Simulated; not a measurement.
# TiSi3N4: what a guessed cell relaxes into

Aim: relax a trial structure of TiSi3N4 and see where it ends.

Program: an electronic-structure code. Level of theory: DFT PBE, scalar-relativistic, plane waves, PAW. These are calculated values, not measurements.

## (1) Starting point

It takes space group Pm-3m (No. 221, cubic). The conventional cell has a = 4.657 Å, b = 4.657 Å, c = 4.657 Å, α = 90.00°, β = 90.00°, γ = 90.00°. Ti (site symmetry m-3m) is surrounded by 6 N at 2.33 Å. Around Si (site symmetry 4/mmm) lie 6 N at 2.33 Å. N (site symmetry 4/mmm) is surrounded by 2 Ti at 2.33 Å and 4 Si at 2.33 Å. Around N (site symmetry m-3m) lie 6 Si at 2.33 Å.

As a file:

```xyz
8
Lattice="4.6569 0.0000 0.0000 0.0000 4.6569 0.0000 0.0000 0.0000 4.6569" Properties=species:S:1:pos:R:3 pbc="T T T"
Ti    2.3284    2.3284    2.3284
Si    2.3284    0.0000    0.0000
Si    0.0000    0.0000    2.3284
Si    0.0000    2.3284    0.0000
N     0.0000    2.3284    2.3284
N     2.3284    2.3284    0.0000
N     0.0000    0.0000    0.0000
N     2.3284    0.0000    2.3284
```

The start is an ordering of an alloy on its end members' structure types: elements ordered on the sites of the TiN type, Ti/Si on Ti (Pm-3m, No. 221).

## (2) The guess as it stands, on a coarse mesh

File input.yaml:

```yaml
crystal:
  lattice:
    - [4.65686067, 0.0, 0.0]
    - [0.0, 4.65686067, 0.0]
    - [0.0, 0.0, 4.65686067]
  atoms:
    - { symbol: Ti, position: [0.5, 0.5, 0.5], spin: 1.0 }
    - { symbol: Si, position: [0.5, 0.0, 0.0] }
    - { symbol: Si, position: [0.0, 0.0, 0.5] }
    - { symbol: Si, position: [0.0, 0.5, 0.0] }
    - { symbol: "N", position: [0.0, 0.5, 0.5] }
    - { symbol: "N", position: [0.5, 0.5, 0.0] }
    - { symbol: "N", position: [0.0, 0.0, 0.0] }
    - { symbol: "N", position: [0.5, 0.0, 0.5] }
basis:
  ecutwfc: 420
kpoints:
  mp_grid: { grid: [4, 4, 4] }
hamiltonian:
  xc: pbe
scf:
  occupations: { method: gaussian, width: 0.1 }
  lower_state_search: "off"
output:
  forces: true
  stress: true
  eigenvalues: true
  populations: true
magnetization:
  spin_polarized: true
```

Started as:

```console
> dft run input.yaml --threads 1 --pin off --max-ram 2560MiB --backend cpu --events-out ev --progress --plain --runs-dir out
```

Output, shortened:

```text
Warning: RAYON_NUM_THREADS=1 ignored (pool sized by the plan → 1); use --threads N
[...]
Pseudopotentials: kind: paw
Pseudopotential: Ti, paw, valence charge 12, recommended cutoff 420 eV (normal), Ti.paw
Pseudopotential: Si, paw, valence charge 4, recommended cutoff 420 eV (normal), Si.paw
Pseudopotential: N, paw, valence charge 5, recommended cutoff 420 eV (normal), N.paw
Functional definition: PBE
[...]
Crystal: 8 atoms, lattice volume = 100.990 Å³
Basis set: ecut = 420 eV, 1935 PW (Γ), exchange–correlation on 64×64×64 points (8 copies of the dense FFT grid, shifted against one another)
Bands: 31, of which v1, the nominal top of the filled ones, is band 22 counted from 1 (21 counted from 0)
Symmetry: 48 space group operations
[...]
  atom   6  N      0.00000000    -0.00000000     0.00000000
  atom   7  N     -0.00000000     0.00000000     0.00000000
  atom   8  N     -0.00000000    -0.00000000     0.00000000
[...]
--- Stress (GPa, compression-positive) ---
      -30.034714       0.000000       0.000000
        0.000000     -30.034714       0.000000
        0.000000       0.000000     -30.034714
  P = ⅓ Tr σ = -30.0347 GPa (-300.347 kbar)
--- Band table (eV; the first three rows and the last of 20) ---
[...]
--- Löwdin populations: 8 sites ---
  site symbol       q [e]    m [muB]
     0     Ti     10.8302     0.8315
     1     Si      3.2551     0.0416
     2     Si      3.2551     0.0416
     3     Si      3.2551     0.0416
     4      N      5.7864    -0.0212
     5      N      5.7864    -0.0212
     6      N      5.7026     0.0339
     7      N      5.7864    -0.0212
  spilling = 0.007788 (of n_electrons = 44.000000)
```

It took 7.8 s on 1 thread of Arm Neoverse V2, shared host; peak memory 0.38 GiB.

Per atom:

| atom | moment in the atom's sphere (μB) | Löwdin electrons |
| --- | --- | --- |
| Ti1 | 0.61 | 10.83 |
| Si2 | 0.02 | 3.26 |
| Si3 | 0.02 | 3.26 |
| Si4 | 0.02 | 3.26 |
| N5 | -0.01 | 5.79 |
| N6 | -0.01 | 5.79 |
| N7 | 0.03 | 5.70 |
| N8 | -0.01 | 5.79 |

The Löwdin counts miss 0.34 of the 44 electrons, which the atomic orbitals do not span, so they are no charges.

The probe gives pressure -30.0 GPa, largest force 0.00 eV/Å, gap on this mesh none (metal). A guess like this is first relaxed loosely on the coarse mesh.

## (3) Rough relaxation on the coarse mesh

input.yaml: that of step 2 with these lines changed.

```diff
@@ -30 +30,6 @@
   spin_polarized: true
+relax:
+  adjacent_minimum: "off"
+  f_tol: 0.04
+  max_steps: 70
+  cell: { stress_tol: 0.4 }
```

Started as:

```console
> dft run input.yaml --threads 1 --pin off --max-ram 2560MiB --backend cpu --events-out ev --progress --plain --runs-dir out
```

Output:

```text
Warning: RAYON_NUM_THREADS=1 ignored (pool sized by the plan → 1); use --threads N
Engine: dft, aarch64-unknown-linux-gnu
[... 5 set-up lines as earlier in the session ...]
  parameter kappa = 0.804
  parameter beta = 0.06672455060314922
  exchange = pbe_x(kappa = kappa, mu = beta*pi^2/3)
  correlation = pbe_c(beta = beta)
Crystal: 8 atoms, lattice volume = 100.990 Å³
Basis set: ecut = 420 eV, 1935 PW (Γ), exchange–correlation on 64×64×64 points (8 copies of the dense FFT grid, shifted against one another)
Bands: 31, of which v1, the nominal top of the filled ones, is band 22 counted from 1 (21 counted from 0)
[... 1 set-up line as earlier in the session ...]
Space group: Pm-3m (ITA 221), of the structure as read, at distance tolerance 4.7e-5 Å
Magnetic group: BNS 221.92 (UNI 1594), of the structure as read, at distance tolerance 4.7e-5 Å
k-points: 10 of 64
Non-local potential: Ti, projectors of the file, l = 0: 3, l = 1: 2, l = 2: 3, l = 3: 1
Non-local potential: Si, projectors of the file, l = 0: 2, l = 1: 2, l = 2: 2
Non-local potential: N, projectors of the file, l = 0: 2, l = 1: 2, l = 2: 1
PAW form: soft (Blöchl's): semilocal exchange-correlation on the pseudo side does not see the compensation charge
PAW one-centre angular grid: Ti, 590 points (default); XC on 64 Gauss nodes
PAW one-centre angular grid: Si, 110 points (default); XC on 64 Gauss nodes
PAW one-centre angular grid: N, 110 points (default); XC on 64 Gauss nodes
Initial density: superposition of atomic densities (chi_scale 0.1, normalization cell, long waves kept (reshape's long-wave potential 0.02 eV rms))
Starting moments: Σ|m| = 1 μB on 1 of 8 sites
Initial wavefunctions: pseudopotential atomic-orbital guess
Functional: x = pbe(κ = 0.804, μ = 0.2195149727645171), c = pbe(β = 0.06672455060314922)
SCF iter   1: F=—  HF=-5943.679857 eV  |F-HF|=—  |Δ(HF+E_count)|=         —  Δρ=9.26e-2 (↑9.26e-2 ↓4.44e-2)  dr2=3.87e1  dr2_m=7.79e-1  M=2.177 μB ∫|m|=2.218 μB  β_m=1.00  ethr=3.10e-3  ⟨swp⟩=6.0  Hψ=2692  notcnv=0
preconditioner: auto → Kerker (q_TF=auto, 2.375 Å⁻¹)  [metal: Δε(μ)=0.099 eV  Ē_g=8.465 eV  σ=0.100 eV  W_gap=0.50  n_scr=26 (ndim 8)  ℏωp=22.2 eV  f_vac=0.000  D(μ)=4.97/eV (n_scr^D=32)]
spin=Collinear: Kerker preconditioning applied to the charge; magnetization (m = ρ↑ − ρ↓) channel mixes plain (no charge-response kernel on spin).
SCF iter   2: F=—  HF=-5941.263122 eV  |F-HF|=—  |Δ(HF+E_count)|=    2.42e0  Δρ=6.68e-2 (↑6.68e-2 ↓2.76e-2)  dr2=7.00e0  dr2_m=1.16e0  M=0.740 μB ∫|m|=0.844 μB  β_m=0.30  ethr=3.10e-3  ⟨swp⟩=3.2  Hψ=1472  notcnv=0  defer=42
SCF iter   3: F=—  HF=-5940.608569 eV  |F-HF|=—  |Δ(HF+E_count)|=   6.55e-1  Δρ=1.73e-2 (↑1.69e-2 ↓1.73e-2)  dr2=1.53e0  dr2_m=6.69e-2  M=1.361 μB ∫|m|=1.435 μB  β_m=0.30  ethr=3.10e-3  ⟨swp⟩=2.5  Hψ=1330  notcnv=0  defer=54
SCF iter   4: F=—  HF=-5940.384699 eV  |F-HF|=—  |Δ(HF+E_count)|=   2.24e-1  Δρ=1.27e-2 (↑1.18e-2 ↓1.27e-2)  dr2=3.34e-1  dr2_m=6.16e-2  M=1.276 μB ∫|m|=1.354 μB  β_m=0.30  ethr=3.10e-3  ⟨swp⟩=2.6  Hψ=1095  notcnv=0  defer=51
SCF iter   5: F=—  HF=-5940.370746 eV  |F-HF|=—  |Δ(HF+E_count)|=   1.40e-2  Δρ=1.88e-2 (↑1.88e-2 ↓7.64e-3)  dr2=2.31e-1  dr2_m=1.54e-1  M=0.962 μB ∫|m|=1.075 μB  β_m=0.30  ethr=7.59e-4  ⟨swp⟩=3.2  Hψ=1167  notcnv=0  defer=46
SCF iter   6: F=—  HF=-5940.370220 eV  |F-HF|=—  |Δ(HF+E_count)|=   5.27e-4  Δρ=6.71e-3 (↑5.05e-3 ↓6.71e-3)  dr2=7.70e-3  dr2_m=3.00e-2  M=1.090 μB ∫|m|=1.181 μB  β_m=1.00  ethr=5.24e-4  ⟨swp⟩=2.2  Hψ=801  notcnv=0  defer=47
SCF iter   7: F=—  HF=-5940.381843 eV  |F-HF|=—  |Δ(HF+E_count)|=   1.16e-2  Δρ=3.02e-3 (↑3.02e-3 ↓1.95e-3)  dr2=6.76e-3  dr2_m=4.37e-3  M=0.999 μB ∫|m|=1.104 μB  β_m=0.30  ethr=1.75e-5  ⟨swp⟩=2.5  Hψ=971  notcnv=0  defer=47
SCF iter   8: F=—  HF=-5940.388930 eV  |F-HF|=—  |Δ(HF+E_count)|=   7.09e-3  Δρ=3.83e-3 (↑3.83e-3 ↓2.15e-3)  dr2=6.65e-2  dr2_m=7.60e-4  M=1.095 μB ∫|m|=1.181 μB  β_m=1.00  ethr=1.54e-5  ⟨swp⟩=2.1  Hψ=920  notcnv=0  defer=47
SCF iter   9: F=—  HF=-5940.383925 eV  |F-HF|=—  |Δ(HF+E_count)|=   5.01e-3  Δρ=1.88e-3 (↑1.66e-3 ↓1.88e-3)  dr2=2.42e-4  dr2_m=2.87e-3  M=1.016 μB ∫|m|=1.115 μB  β_m=0.30  ethr=1.54e-5  ⟨swp⟩=2.3  Hψ=898  notcnv=0  defer=46
SCF iter  10: F=—  HF=-5940.384750 eV  |F-HF|=—  |Δ(HF+E_count)|=   8.25e-4  Δρ=1.64e-3 (↑1.64e-3 ↓1.55e-3)  dr2=3.19e-5  dr2_m=2.34e-3  M=1.000 μB ∫|m|=1.101 μB  β_m=0.30  ethr=5.51e-7  ⟨swp⟩=2.1  Hψ=778  notcnv=0  defer=46
SCF iter  11: F=—  HF=-5940.385394 eV  |F-HF|=—  |Δ(HF+E_count)|=   6.44e-4  Δρ=1.69e-3 (↑1.69e-3 ↓1.25e-3)  dr2=4.51e-4  dr2_m=2.00e-3  M=0.986 μB ∫|m|=1.088 μB  β_m=0.30  ethr=7.25e-8  ⟨swp⟩=2.0  Hψ=1051  notcnv=0  defer=46
SCF iter  12: F=—  HF=-5940.385876 eV  |F-HF|=—  |Δ(HF+E_count)|=   4.83e-4  Δρ=1.53e-3 (↑1.53e-3 ↓9.94e-4)  dr2=6.54e-4  dr2_m=1.46e-3  M=0.976 μB ∫|m|=1.079 μB  β_m=0.30  ethr=7.25e-8  ⟨swp⟩=2.0  Hψ=977  notcnv=0  defer=46
SCF iter  13: F=—  HF=-5940.386232 eV  |F-HF|=—  |Δ(HF+E_count)|=   3.56e-4  Δρ=1.46e-3 (↑1.46e-3 ↓7.68e-4)  dr2=1.10e-3  dr2_m=1.13e-3  M=0.967 μB ∫|m|=1.070 μB  β_m=0.30  ethr=7.25e-8  ⟨swp⟩=2.1  Hψ=896  notcnv=0  defer=46
SCF iter  14: F=—  HF=-5940.386721 eV  |F-HF|=—  |Δ(HF+E_count)|=   4.90e-4  Δρ=1.91e-3 (↑1.91e-3 ↓5.28e-4)  dr2=4.45e-3  dr2_m=1.29e-3  M=0.953 μB ∫|m|=1.056 μB  β_m=0.30  ethr=7.25e-8  ⟨swp⟩=2.2  Hψ=945  notcnv=0  defer=46
SCF iter  15: F=—  HF=-5940.386834 eV  |F-HF|=—  |Δ(HF+E_count)|=   1.13e-4  Δρ=1.58e-3 (↑1.58e-3 ↓3.65e-4)  dr2=3.62e-3  dr2_m=8.01e-4  M=0.948 μB ∫|m|=1.051 μB  β_m=0.30  ethr=7.25e-8  ⟨swp⟩=2.1  Hψ=980  notcnv=0  defer=46
Mixer restart at iter 15: flushing history
spin-set hold released at iteration 15 (site moments' squared step at or under half its running peak, from the soft ceiling on): the magnetisation degrees of freedom join the quasi-Newton model from the next iteration; the mixer history was flushed
SCF iter  16: F=—  HF=-5940.386688 eV  |F-HF|=—  |Δ(HF+E_count)|=   1.46e-4  Δρ=4.56e-4 (↑1.78e-4 ↓4.56e-4)  dr2=2.18e-4  dr2_m=5.95e-5  M=0.961 μB ∫|m|=1.061 μB  β_m=0.30  ethr=7.25e-8  ⟨swp⟩=2.4  Hψ=1029  notcnv=0  defer=46
SCF iter  17: F=—  HF=-5940.386689 eV  |F-HF|=—  |Δ(HF+E_count)|=   6.99e-7  Δρ=4.80e-4 (↑4.80e-4 ↓3.01e-4)  dr2=1.52e-4  dr2_m=1.34e-4  M=0.954 μB ∫|m|=1.054 μB  β_m=0.36  ethr=7.25e-8  ⟨swp⟩=2.0  Hψ=1055  notcnv=0  defer=46
SCF iter  18: F=—  HF=-5940.386737 eV  |F-HF|=—  |Δ(HF+E_count)|=   4.78e-5  Δρ=1.66e-4 (↑1.23e-4 ↓1.66e-4)  dr2=1.14e-5  dr2_m=1.76e-5  M=0.951 μB ∫|m|=1.049 μB  β_m=0.51  ethr=7.25e-8  ⟨swp⟩=2.2  Hψ=934  notcnv=0  defer=46
SCF iter  19: F=—  HF=-5940.386395 eV  |F-HF|=—  |Δ(HF+E_count)|=   3.41e-4  Δρ=2.25e-5 (↑2.11e-5 ↓2.25e-5)  dr2=1.02e-6  dr2_m=1.75e-7  M=0.946 μB ∫|m|=1.043 μB  β_m=0.63  ethr=2.59e-8  ⟨swp⟩=2.0  Hψ=1017  notcnv=0  defer=46
SCF iter  20: F=—  HF=-5940.386396 eV  |F-HF|=—  |Δ(HF+E_count)|=   1.10e-7  Δρ=9.31e-6 (↑9.31e-6 ↓8.40e-6)  dr2=3.03e-7  dr2_m=3.56e-8  M=0.945 μB ∫|m|=1.042 μB  β_m=0.71  ethr=2.31e-9  ⟨swp⟩=2.1  Hψ=879  notcnv=0  defer=46
SCF iter  21: F=—  HF=-5940.386396 eV  |F-HF|=—  |Δ(HF+E_count)|=   5.35e-9  Δρ=6.67e-6 (↑6.67e-6 ↓3.51e-6)  dr2=2.16e-7  dr2_m=4.27e-9  M=0.945 μB ∫|m|=1.042 μB  β_m=0.78  ethr=6.90e-10  ⟨swp⟩=2.2  Hψ=822  notcnv=0  defer=46
iter 22 did not close the SCF: its close was put off until two iterations running show no level that it waits for move by more than its bar (scf_convergence_deferred on its scf_iter line)
SCF iter  22: F=-5940.386396 eV  HF=-5940.386396 eV  |F-HF|=3.26e-9  |Δ(HF+E_count)|=   8.16e-9  Δρ=1.50e-6 (↑1.50e-6 ↓8.49e-7)  dr2=5.28e-9  dr2_m=4.34e-10  M=0.945 μB ∫|m|=1.042 μB  β_m=0.88  ethr=2.27e-10  ⟨swp⟩=9.9  Hψ=2517  notcnv=0
iter 23 did not close the SCF: its close was put off until two iterations running show no level that it waits for move by more than its bar (scf_convergence_deferred on its scf_iter line)
SCF iter  23: F=-5940.386396 eV  HF=-5940.386396 eV  |F-HF|=4.11e-10  |Δ(HF+E_count)|=  2.52e-10  Δρ=6.91e-7 (↑6.91e-7 ↓2.06e-7)  dr2=6.03e-10  dr2_m=1.42e-10  M=0.945 μB ∫|m|=1.042 μB  β_m=0.94  ethr=1.20e-11  ⟨swp⟩=1.4  Hψ=1549  notcnv=0
SCF iter  24: F=-5940.386396 eV  HF=-5940.386396 eV  |F-HF|=9.09e-13  |Δ(HF+E_count)|=  6.64e-11  Δρ=6.02e-8 (↑5.20e-8 ↓6.02e-8)  dr2=2.47e-12  dr2_m=2.22e-12  M=0.945 μB ∫|m|=1.042 μB  ethr=1.37e-12  ⟨swp⟩=1.0  Hψ=1451  notcnv=0
the search or the solves at the SCF's close seem to have found levels that the self-consistency loop had missed (the run counts 1). By its estimate they hold under 1e-12 electrons; where the run keeps them, the occupations were computed again with them
SCF 1 converged in 24 iterations: F = -5940.386396 eV  dr2 = 2.47e-12
relax step   1: F+E_penalty+E_count = -5940.38639555 eV  Δ(F+E_penalty+E_count) = +0.000e0 eV  max|allowed force component| = 6.545e-29 eV/Å  Δτ_max = 0.0000 Å  P = -30.035 GPa  Ω = 100.990 Å³  (24 SCF iters, dr2 threshold 1.00e-7 eV, accepted)
[... from here on, the SCF cycles and remarks between the steps are left out ...]
relax step   2: F+E_penalty+E_count = -5942.62197105 eV  Δ(F+E_penalty+E_count) = -2.236e0 eV  max|allowed force component| = 1.001e-29 eV/Å  Δτ_max = 0.0000 Å  P = -17.958 GPa  Ω = 86.929 Å³  energy of the carried Pulay correction = +3.349e-2 eV  (11 SCF iters, dr2 threshold 8.00e-7 eV, accepted)
relax step   3: F+E_penalty+E_count = -5943.29194365 eV  Δ(F+E_penalty+E_count) = -6.700e-1 eV  max|allowed force component| = 1.029e-29 eV/Å  Δτ_max = 0.0000 Å  P = +4.432 GPa  Ω = 74.237 Å³  energy of the carried Pulay correction = +6.835e-2 eV  (10 SCF iters, dr2 threshold 8.00e-7 eV, accepted)
relax step   4: F+E_penalty+E_count = -5943.30944025 eV  Δ(F+E_penalty+E_count) = -1.750e-2 eV  max|allowed force component| = 9.516e-30 eV/Å  Δτ_max = 0.0000 Å  P = -0.816 GPa  Ω = 76.446 Å³  energy of the carried Pulay correction = +6.192e-2 eV  (10 SCF iters, dr2 threshold 8.00e-7 eV, accepted)
relax step   5: F+E_penalty+E_count = -5943.31142506 eV  Δ(F+E_penalty+E_count) = -1.985e-3 eV  max|allowed force component| = 4.680e-30 eV/Å  Δτ_max = 0.0000 Å  P = -0.011 GPa  Ω = 76.083 Å³  energy of the carried Pulay correction = +6.297e-2 eV  (7 SCF iters, dr2 threshold 8.00e-7 eV, accepted)
relax step   6: F+E_penalty+E_count = -5943.29219602 eV  Δ(F+E_penalty+E_count) = +1.923e-2 eV  max|allowed force component| = 9.762e-30 eV/Å  Δτ_max = 0.0000 Å  P = -0.476 GPa  Ω = 76.083 Å³  stress off target by 4.76e-1 GPa  SCF on the basis re-selected at this cell (its energy is not comparable with the rows above)  (6 SCF iters)
relax step   7: F+E_penalty+E_count = -5943.29310823 eV  Δ(F+E_penalty+E_count) = -9.122e-4 eV  max|allowed force component| = 8.719e-30 eV/Å  Δτ_max = 0.0000 Å  P = +0.015 GPa  Ω = 75.869 Å³  energy of the carried Pulay correction = +6.043e-4 eV  (7 SCF iters, dr2 threshold 5.68e-7 eV, accepted)
relax step   8: F+E_penalty+E_count = -5943.29169028 eV  Δ(F+E_penalty+E_count) = +1.418e-3 eV  max|allowed force component| = 1.112e-29 eV/Å  Δτ_max = 0.0000 Å  P = +0.000 GPa  Ω = 75.869 Å³  stress off target by 2.96e-4 GPa  SCF on the basis re-selected at this cell (its energy is not comparable with the rows above)  (4 SCF iters)
basis re-selected at this cell: Δ(F+E_penalty+E_count) = +1.418e-3 eV, ΔP = -0.015 GPa vs the last step (what re-selecting the basis moved, of the pressure what is left beyond the Pulay correction that the steps carried, after the strain that the cell walked since its last selection, with what the two solves' SCF thresholds leave and, on support functions, any second-order correction that the steps lacked; it is no measure of the basis error at this ecutwfc). This SCF's stress stands 2.96e-4 GPa from its target on what of the cell is left free (relax.cell.stress_tol is 4.00e-1 GPa) and its largest allowed force component is 1.11e-29 eV/Å (relax.f_tol is 4.00e-2 eV/Å): within both
SCF converged after 4 iterations
Magnetization: 1.3704 μB (22.6852 up, 21.3148 down)
Absolute magnetization: 1.3711 μB (∫|ρ↑−ρ↓|, with the PAW one-centre terms)
Spin contamination: 0.0123 ħ² per cell (⟨S²⟩ above its minimum at these occupations)
Per-site moments (μB) at R_I (Å): [(0.5926087983076332, 0.8731380652650058), (0.04861543138350347, 0.8731380652650058), (0.048615431383503584, 0.8731380652650058), (0.048615431383503514, 0.8731380652650058), (0.034266583299589176, 0.8731380652650058), (0.03426658329958861, 0.8731380652650058), (0.05749425472093036, 0.8731380652650058), (0.034266583299588774, 0.8731380652650058)]
Free energy (F): -5943.291690 eV
Harris-Foulkes:  -5943.291690 eV  (|F-HF|=1.40e-9)
Internal energy: -5943.264465 eV  (E = F + TS)
E sigma→0 (E₀):  -5943.278078 eV
Entropy (-TS):   -0.027225 eV (-3.403 meV/atom)
Fermi energy:    14.595872 eV
--- Per-component energies (eV) ---
  E_band       = 12.840569
  E_kinetic    = 924.766284
  E_local      = -1651.779781  (includes V_loc(G=0)·N_el)
  E_nonlocal   = 264.796201
  E_hartree    = 651.251054
  E_xc         = -509.781398
  E_vxc        = -576.576240  (∫ρ·V_xc dr)
  E_paw        = -3091.043998  (= ΣΔE_a)
  E_vpaw       = -250.869184  (= ΣTr[D̂ρ^β])
  E_aug_tail   = 0.000513  (compensation charges beyond the density's cutoff)
  E_ewald      = -2531.473341
  E_smearing   = -0.027225  (= −TS)
  E_closure    = -0.000000  (closes the sum)
  Σ components = -5943.291690   (vs F -5943.291690, Δ=0.00e0)
--- Forces (eV/Å), atoms counted from 1 ---
  atom   1  Ti    -0.00000000     0.00000000    -0.00000000
  atom   2  Si     0.00000000    -0.00000000     0.00000000
  atom   3  Si    -0.00000000    -0.00000000     0.00000000
  atom   4  Si     0.00000000     0.00000000    -0.00000000
  atom   5  N      0.00000000     0.00000000     0.00000000
  atom   6  N     -0.00000000    -0.00000000    -0.00000000
  atom   7  N      0.00000000    -0.00000000    -0.00000000
  atom   8  N     -0.00000000     0.00000000    -0.00000000
  max |Σ_I F_I| component: 1.27e-29 eV/Å
--- Stress (GPa, compression-positive) ---
        0.000296       0.000000      -0.000000
        0.000000       0.000296       0.000000
       -0.000000       0.000000       0.000296
  P = ⅓ Tr σ = 0.0003 GPa (0.003 kbar)
--- Band table (eV; the first three rows and the last of 20) ---
  k-point 0 ↑: bands = ["-43.1401", "-19.5181", "-19.5181", "-19.5181", "-5.5433", "-1.9973", "-1.9973", "-1.6741", "4.3737", "4.3737", "4.3737", "7.9276", "7.9276", "7.9276", "9.1444", "9.1444", "9.1444", "10.0764", "10.0764", "11.4639", "11.4639", "11.4639", "12.0975", "13.2126", "13.2126", "13.2126", "16.5896", "16.5896", "18.7729", "18.7729", "18.7729"]
[... 3 lines left out ...]
--- Relaxed structure (6 steps of the walk, 6 accepted, 2 SCFs on fresh bases) ---
  F+E_penalty+E_count = -5943.29169028 eV   max|allowed force component| = 1.112e-29 eV/Å   (the final SCF, on the basis selected at the relaxed cell)
  cell:  # Å, volume = 75.8694 Å³
    - [4.233396680072755, 1.091234915755346e-33, 1.2839532962581572e-34]
    - [1.091234915755346e-33, 4.233396680072755, 2.5679065925163143e-34]
    - [1.2839532962581572e-34, 2.5679065925163143e-34, 4.233396680072755]
  atoms:
    - { symbol: Ti, position: [0.5, 0.5, 0.5] }
    - { symbol: Si, position: [0.5, 1.0433445034659097e-37, 1.6828137152489887e-37] }
    - { symbol: Si, position: [-1.312594697337238e-37, -3.365627434342589e-39, 0.5] }
    - { symbol: Si, position: [-4.543597030838639e-37, 0.5, 6.058129374912375e-38] }
    - { symbol: N, position: [1.1611414635325302e-36, 0.5, 0.5] }
    - { symbol: N, position: [0.5, 0.5, 6.731254852322513e-39] }
    - { symbol: N, position: [-7.774599364082235e-37, -1.1106570520004565e-37, 6.731254860948985e-39] }
    - { symbol: N, position: [0.5, 2.355939200176064e-38, 0.5] }
--- Löwdin populations: 8 sites ---
  site symbol       q [e]    m [muB]
     0     Ti     11.1550     0.9082
     1     Si      3.0807     0.0867
     2     Si      3.0807     0.0867
     3     Si      3.0807     0.0867
     4      N      5.7879     0.0294
     5      N      5.7879     0.0294
     6      N      5.7629     0.0580
     7      N      5.7879     0.0294
  spilling = 0.010828 (of n_electrons = 44.000000)
```

Wall time 37 s (1 thread of Arm Neoverse V2, shared host); peak memory 0.4 GiB.

The steps of the relaxation:

| step | E - E(step 1) (eV/cell) | largest force component (eV/Å) | pressure (GPa) | volume (Å³) |
| --- | --- | --- | --- | --- |
| 1 | 0.0000 | 0.0000 | -30.03 | 100.99 |
| 2 | -2.2356 | 0.0000 | -17.96 | 86.93 |
| 3 | -2.9055 | 0.0000 | 4.43 | 74.24 |
| 4 | -2.9230 | 0.0000 | -0.82 | 76.45 |
| 5 | -2.9250 | 0.0000 | -0.01 | 76.08 |
| 6 | -2.9058 | 0.0000 | -0.48 | 76.08 |
| 7 | -2.9067 | 0.0000 | 0.02 | 75.87 |
| 8 | -2.9053 | 0.0000 | 0.00 | 75.87 |

Step 1 is the start. Steps 6, 8 each repeat the geometry before them on a plane-wave basis chosen anew, so the energy can jump there without any move.

|  | before | after | change |
| --- | --- | --- | --- |
| a (Å) | 4.657 | 4.233 | -9.1 % |
| b (Å) | 4.657 | 4.233 | -9.1 % |
| c (Å) | 4.657 | 4.233 | -9.1 % |
| volume (Å³/atom) | 12.62 | 9.48 | -24.9 % |
| shortest distance (Å) | 2.328 | 2.117 | -9.1 % |
| space group (0.01 Å) | Pm-3m | Pm-3m | same |

Forces and stress were held to the start's 48 operations: a distortion of lower symmetry was not tested.

Per atom:

| atom | moment in the atom's sphere (μB) | Löwdin electrons |
| --- | --- | --- |
| Ti1 | 0.59 | 11.16 |
| Si2 | 0.05 | 3.08 |
| Si3 | 0.05 | 3.08 |
| Si4 | 0.05 | 3.08 |
| N5 | 0.03 | 5.79 |
| N6 | 0.03 | 5.79 |
| N7 | 0.06 | 5.76 |
| N8 | 0.03 | 5.79 |

The Löwdin counts miss 0.48 of the 44 electrons, which the atomic orbitals do not span, so they are no charges.

(Part 1 of 2 ends here.)
